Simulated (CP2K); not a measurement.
# CH3AlFN (SMILES [H]/N=[C](/F)[AlH2]): MNDOD

Aim: the energy change on altering one bond length of CH3AlFN at MNDOD, from 2 runs. 

The results are computed with CP2K 2026.2.

2 further runs of the same task are left out: 2 set aside as unsound or not needed.

## (1) The system as given

CH3AlFN has 7 atoms, charge 0, and is taken as a singlet. As SMILES, `[H]/N=[C](/F)[AlH2]`. The shape comes from GFN2-xTB, which is rough for such elements, and wasn't checked as a minimum.

Bond lengths: N1–C2 1.261 Å, C2–F3 1.357 Å, C2–Al4 2.026 Å, N1–H5 1.020 Å, Al4–H6 1.549 Å, Al4–H7 1.548 Å. Angles: N1–C2–F3 115.1°, N1–C2–Al4 127.8°, F3–C2–Al4 117.1°, C2–N1–H5 113.4°, C2–Al4–H6 122.7°, C2–Al4–H7 113.1°, H6–Al4–H7 124.2°.

## (2) Energy and forces at MNDOD

Contents of mol.inp:

```
&global
   project mol
   run_type ENERGY_FORCE
   print_level MEDIUM
&end global

&force_eval
   method QUICKSTEP
   &dft
      charge 0
      multiplicity 1
      &qs
         method MNDOD
         eps_default 1.0E-10
         &se
            &coulomb
               cutoff [angstrom] 50
               rc_range [angstrom] 0
            &end coulomb
            &exchange
               cutoff [angstrom] 50
               rc_range [angstrom] 0
            &end exchange
         &end se
      &end qs
      &poisson
         periodic NONE
         poisson_solver ANALYTIC
      &end poisson
      &scf
         scf_guess ATOMIC
         eps_scf 1.0E-07
         max_scf 100
         added_mos 4
         &diagonalization
            algorithm STANDARD
         &end diagonalization
         &mixing
            method DIRECT_P_MIXING
            alpha 0.4
         &end mixing
      &end scf
      &print
         &moments
            periodic F
            reference COM
            max_moment 1
         &end moments
         &mo ON
            energies T
            occupation_numbers T
            ndigits 6
            &each
               qs_scf 0
            &end each
            add_last NUMERIC
         &end mo
         &hirshfeld OFF
         &end hirshfeld
      &end print
   &end dft
   &subsys
      &cell
         abc [angstrom] 10 12.3 11.3
         periodic NONE
      &end cell
      &coord
         N      0.143090    -1.763220     0.068360
         C      0.342220    -0.606370     0.528450
         F      1.021140    -0.562640     1.702220
         Al    -0.226510     1.164320    -0.274050
         H     -0.369400    -1.765300    -0.813900
         H      0.086090     2.525140     0.397220
         H     -0.996630     1.008060    -1.608290
      &end coord
      &topology
         &center_coordinates
         &end center_coordinates
      &end topology
   &end subsys
   &print
      &forces ON
      &end forces
   &end print
&end force_eval
```

Started as:

```sh
$ OMP_NUM_THREADS=1 cp2k.psmp -i mol.inp > mol.out 2>&1
```

The log of the run:

```text
CP2K| version string:                                       CP2K version 2026.2
[...]
 GLOBAL| Method name                                                        CP2K
[...]
 GLOBAL| Run type                                                   ENERGY_FORCE
[...]
                             - Atoms:                                          7
[...]
                             - Spherical basis functions:                     24
[...]
 Number of electrons:                                                         22
[...]
     1 P_Mix/Diag. 0.40E+00    0.0     0.74252660       -28.1250324946 -2.81E+01
[...]
    17 DIIS/Diag.  0.55E-07    0.0     0.00000005       -33.2765509323 -4.19E-13
  *** SCF run converged in    17 steps ***
  Core-core repulsion energy [eV]:                           1184.59872372660629
  Core Hamiltonian energy [eV]:                             -1480.12442340942107
  Two-electron integral energy [eV]:                        -1219.95060231476350
  Electronic energy [eV]:                                   -2090.09972456680271
  Total energy [eV]:                                         -905.50100084019641
  Atomic reference energy [eV]:                               904.28403447443418
  Heat of formation [kcal/mol]:                               -28.06391331097229
[...]
 SE_DIPOLE| Moment [Debye]          1.21400223      -2.11535653       1.88930430
 SE_DIPOLE| Derivative [a.u.]       0.00000000       0.00000000       0.00000000
 ENERGY| Total FORCE_EVAL ( QS ) energy [hartree]            -33.276550932268215
 FORCES| Atomic forces [hartree/bohr]
 FORCES|   Atom     x               y               z               |f|
 FORCES|      1 -1.54134672E-02 -7.60829758E-02 -3.41641259E-02   8.48138059E-02
 FORCES|      2  1.28344338E-02  9.43525174E-02  3.15322838E-02   1.00306556E-01
 FORCES|      3 -8.97361380E-03  5.57062767E-04 -1.54060983E-02   1.78377108E-02
 FORCES|      4 -1.68082405E-03  9.00328029E-03 -1.74553621E-03   9.32368608E-03
 FORCES|      5  4.27810613E-03 -2.45977450E-03  7.08057581E-03   8.63059885E-03
 FORCES|      6 -6.92928600E-03 -3.01790117E-02 -1.49231959E-02   3.43728022E-02
 FORCES|      7  1.58846511E-02  4.80890153E-03  2.76260967E-02   3.22280762E-02
 FORCES| Sum     1.21430643E-16 -6.10622664E-16 -7.38992201E-16
 FORCES| Total atomic force                                       9.66289248E-16
[...]
```

It took 1.4 s on 1 thread of Intel Xeon Platinum 8259CL at 2.50GHz (Skylake/Cascade Lake), shared host; peak memory 0.19 GiB.

## (3) The distorted shape, same level

Contents of job.inp:

```
&FORCE_EVAL
 METHOD QS
 &DFT
  &QS
   METHOD MNDOD
   EPS_DEFAULT 1.0E-10
   &SE
    &COULOMB
     CUTOFF [angstrom] 50
     RC_RANGE [angstrom] 0
    &END COULOMB
    &EXCHANGE
     CUTOFF [angstrom] 50
     RC_RANGE [angstrom] 0
    &END EXCHANGE
   &END SE
  &END QS
  &POISSON
   PERIODIC NONE
   POISSON_SOLVER ANALYTIC
  &END POISSON
  &SCF
   SCF_GUESS ATOMIC
   EPS_SCF 1.0E-07
   MAX_SCF 100
   ADDED_MOS 4
   &DIAGONALIZATION
    ALGORITHM STANDARD
   &END DIAGONALIZATION
   &MIXING
    METHOD DIRECT_P_MIXING
    ALPHA 0.4
   &END MIXING
  &END SCF
  &PRINT
   &MOMENTS
    PERIODIC F
    REFERENCE COM
    MAX_MOMENT 1
   &END MOMENTS
   &MO ON
    ENERGIES T
    OCCUPATION_NUMBERS T
    NDIGITS 6
    &EACH
     QS_SCF 0
    &END EACH
    ADD_LAST NUMERIC
   &END MO
   &HIRSHFELD OFF
   &END HIRSHFELD
  &END PRINT
 &END DFT
 &SUBSYS
  &CELL
   ABC 10.1 12.5 11.4
   PERIODIC NONE
  &END CELL
  &COORD
   N      0.199965    -1.940296     0.148613
   C      0.399095    -0.783446     0.608703
   F      1.078015    -0.739716     1.782473
   Al    -0.226510     1.164320    -0.274050
   H     -0.312525    -1.942376    -0.733647
   H      0.086090     2.525140     0.397220
   H     -0.996630     1.008060    -1.608290
  &END COORD
  &TOPOLOGY
   &CENTER_COORDINATES
   &END CENTER_COORDINATES
  &END TOPOLOGY
 &END SUBSYS
 &PRINT
  &FORCES ON
  &END FORCES
 &END PRINT
&END FORCE_EVAL

&GLOBAL
 PROJECT_NAME job
 RUN_TYPE ENERGY_FORCE
 PRINT_LEVEL MEDIUM
&END GLOBAL
```

Started as:

```sh
$ OMP_NUM_THREADS=1 cp2k.psmp -i job.inp > job.out 2>&1
```

The log of the run:

```text
CP2K| version string:                                       CP2K version 2026.2
[...]
 GLOBAL| Method name                                                        CP2K
[...]
 GLOBAL| Run type                                                   ENERGY_FORCE
[...]
                             - Atoms:                                          7
[...]
                             - Spherical basis functions:                     24
[...]
 Number of electrons:                                                         22
[...]
     1 P_Mix/Diag. 0.40E+00    0.0     0.74322225       -28.1953399394 -2.82E+01
[...]
    18 DIIS/Diag.  0.42E-07    0.0     0.00000005       -33.2603881149 -1.99E-13
  *** SCF run converged in    18 steps ***
  Core-core repulsion energy [eV]:                           1163.41163316852885
  Core Hamiltonian energy [eV]:                             -1479.84189416805771
  Two-electron integral energy [eV]:                        -1177.26185442455926
  Electronic energy [eV]:                                   -2068.47282138033734
  Total energy [eV]:                                         -905.06118821180860
  Atomic reference energy [eV]:                               904.28403447443418
  Heat of formation [kcal/mol]:                               -17.92159235338661
[...]
 SE_DIPOLE| Moment [Debye]          1.42179833      -2.90891606       2.16756229
 SE_DIPOLE| Derivative [a.u.]       0.00000000       0.00000000       0.00000000
 ENERGY| Total FORCE_EVAL ( QS ) energy [hartree]            -33.260388114871418
 FORCES| Atomic forces [hartree/bohr]
 FORCES|   Atom     x               y               z               |f|
 FORCES|      1 -1.60453027E-02 -6.61913308E-02 -3.42536889E-02   7.62368626E-02
 FORCES|      2  7.42894773E-03  1.13604948E-01  2.41492955E-02   1.16380677E-01
 FORCES|      3 -1.42342065E-02  3.69057009E-03 -2.41514939E-02   2.82759191E-02
 FORCES|      4  7.31591050E-03 -2.09174246E-02  1.07478059E-02   2.46287744E-02
 FORCES|      5  5.04591138E-03 -1.23616334E-03  8.52455009E-03   9.98284908E-03
 FORCES|      6 -6.43778145E-03 -3.20430818E-02 -1.42626080E-02   3.56598669E-02
 FORCES|      7  1.69265211E-02  3.09248212E-03  2.92461394E-02   3.39323921E-02
 FORCES| Sum     3.46944695E-17  6.10622664E-16  2.98372438E-16
 FORCES| Total atomic force                                       6.80507057E-16
[...]
```

Run time: 1.4 s. Hardware: 1 thread of Intel Xeon Platinum 8259CL at 2.50GHz (Skylake/Cascade Lake), shared host; peak memory 0.19 GiB.

## (4) Summary of results

Level: MNDOD.

| quantity | value |
| --- | --- |
| first shape: total energy | -33.27655 Eh |
| first shape: dipole moment | 3.09 D |
| first shape: HOMO energy | -10.82 eV |
| first shape: LUMO energy | -0.91 eV |
| first shape: HOMO–LUMO gap | 9.91 eV |
| first shape: heat of formation at this unrelaxed shape | -28.1 kcal/mol |
| first shape: largest force on an atom | 5.158 eV/Å |
| distorted shape: total energy | -33.26039 Eh |
| distorted shape: dipole moment | 3.90 D |
| distorted shape: HOMO energy | -10.37 eV |
| distorted shape: LUMO energy | -0.98 eV |
| distorted shape: HOMO–LUMO gap | 9.39 eV |
| distorted shape: heat of formation at this unrelaxed shape | -17.9 kcal/mol |
| distorted shape: largest force on an atom | 5.985 eV/Å |
| energy change with the C2–Al4 bond stretched from 2.026 to 2.228 Å | 0.440 eV |

With the C2–Al4 bond stretched from 2.026 to 2.228 Å the energy rises by 0.44 eV (42.4 kJ/mol). The first shape isn't relaxed at this level, so the change isn't measured from a minimum. The largest force (first shape) is 5.16 eV/Å: the shape isn't a stationary point for this species at this level.
